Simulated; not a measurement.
# Ge₂H₄ (singlet): from Hartree-Fock to the top rungs at distance Ge1–Ge2 = 2.512 Å, cc-pVDZ

How much of the correlation energy of Ge₂H₄ (singlet) does each wave-function method recover here?

Method: cc-pVDZ, core rule «outside noble gas», up to 28 orbitals frozen; program: unnamed code, Gaussian basis.

To be run: UHF; CCSD(T) on RHF; CCSD(T) on UHF; BCCD(T) on RHF; CISD; CCSDT(Q) on RHF; CCSDT(Q) on UHF; CASSCF and MRCISD+Q, 2 electrons in 2 orbitals; CASSCF and NEVPT2, 2 electrons in 2 orbitals; CASSCF and MRCISD+Q, 8 electrons in 8 orbitals; CASSCF and NEVPT2, 8 electrons in 8 orbitals.

22 further runs of the same task are left out: 2 for a known fault of the program, 3 for a mislabelled method, 13 that didn't finish, 4 set aside as unsound or not needed.

**1. What is computed**

The geometry derives from a PBE0/def2-TZVP stationary point (not a proven minimum). One bond is set to the value named and the two fragments are kept rigid. No spin-orbit coupling is included. The filled d shell of Ge may be among the frozen orbitals whatever the setting's name suggests; the logs give the count.

6 atoms, charge 0, spin multiplicity 1.

Atoms are counted from 1 here; the program's logs count them from 0.

Bond lengths: Ge1–Ge2 2.512 Å, Ge1–H3 1.539 Å, Ge1–H4 1.539 Å, Ge2–H5 1.539 Å, Ge2–H6 1.539 Å. Angles: Ge2–Ge1–H3 116.8°, Ge2–Ge1–H4 116.8°, H3–Ge1–H4 109.5°, Ge1–Ge2–H5 116.8°, Ge1–Ge2–H6 116.8°, H5–Ge2–H6 109.5°.

**2. UHF**

in.yaml reads:

```yaml
crystal:
  periodic: [false, false, false]
  atoms:
    - {symbol: Ge, position_ang: [-0.053785, 0.000000, 1.254848]}
    - {symbol: Ge, position_ang: [0.053785, 0.000000, -1.254848]}
    - {symbol: H, position_ang: [0.470334, -1.257455, 1.971621]}
    - {symbol: H, position_ang: [0.470334, 1.257455, 1.971621]}
    - {symbol: H, position_ang: [-0.470334, -1.257455, -1.971621]}
    - {symbol: H, position_ang: [-0.470334, 1.257455, -1.971621]}
basis:
  gaussian: {orbitals: cc-pVDZ}
magnetization: {spin_polarized: true, initial_magnetization: 0}
hamiltonian: {xc: hf}
output: {orbitals: {seedname: orbitals}}
```

Started as:

```bash
$ dft run in.yaml --threads 1 --pin off --events-out ev --progress --plain --max-ram 2393MiB
```

Further steps of the session: CCSD(T) on RHF; CCSD(T) on UHF; BCCD(T) on RHF; CISD; CCSDT(Q) on RHF; CCSDT(Q) on UHF; CASSCF and MRCISD+Q, 2 electrons in 2 orbitals; CASSCF and NEVPT2, 2 electrons in 2 orbitals; CASSCF and MRCISD+Q, 8 electrons in 8 orbitals; CASSCF and NEVPT2, 8 electrons in 8 orbitals.

Before running them: what should the planned runs give, taken together? Wanted: RCCSDT(Q) below the RHF energy; RMP2 from RCCSDT(Q); UMP2 from RCCSDT(Q); RCCSD from RCCSDT(Q); RCCSD(T) from RCCSDT(Q); UCCSD(T) from RCCSDT(Q); UCCSDT(Q) from RCCSDT(Q); NEVPT2 pair from RCCSDT(Q); MRCISD+Q pair from RCCSDT(Q).

**Answer**, as computed:

```
                         quantity                                         value
   RCCSDT(Q) below the RHF energy                                    -6.7646 eV
              RMP2 from RCCSDT(Q)                                   +1548.1 meV
              UMP2 from RCCSDT(Q)                                   +1704.3 meV
             RCCSD from RCCSDT(Q)                                    +335.5 meV
          RCCSD(T) from RCCSDT(Q)                                     +67.1 meV
          UCCSD(T) from RCCSDT(Q)                                    +146.7 meV
         UCCSDT(Q) from RCCSDT(Q)                                      +4.4 meV
       NEVPT2 pair from RCCSDT(Q)                                   +1297.0 meV
     MRCISD+Q pair from RCCSDT(Q)                                     +74.5 meV
   NEVPT2 frontier from RCCSDT(Q)                                   +1182.5 meV
levels within 1 kcal/mol (43 meV)  RCCSDT, UCCSDT, UCCSDT(Q), MRCISD+Q frontier
                    T1 diagnostic                                         0.025
```

RCCSD(T) misses by +67.1 meV, 1.0 % of the correlation energy. CCSD(T) misses by +67.1 meV on the restricted determinant and by +146.7 meV on the unrestricted one; the two need not hold the same state or core. Of the multireference levels listed MRCISD+Q frontier comes nearest in total energy (+26.1 meV), which doesn't show that its space is the better one. These misses are within one basis, not against nature.

Timing: 11 timed runs behind this (inputs of 6 atoms) took 2.6 to 68 s of wall time each (median 6 s), on one thread of Arm Neoverse V1. Among them: BCCD(T)/cc-pVDZ, 2.8 s; CCSD(T)/cc-pVDZ (2 runs), 5.5 to 21 s each; CCSDT(Q)/cc-pVDZ (2 runs), 21 to 68 s each. The times give a sense of scale, and aren't a controlled comparison. The hosts were shared, and the program was a development build.
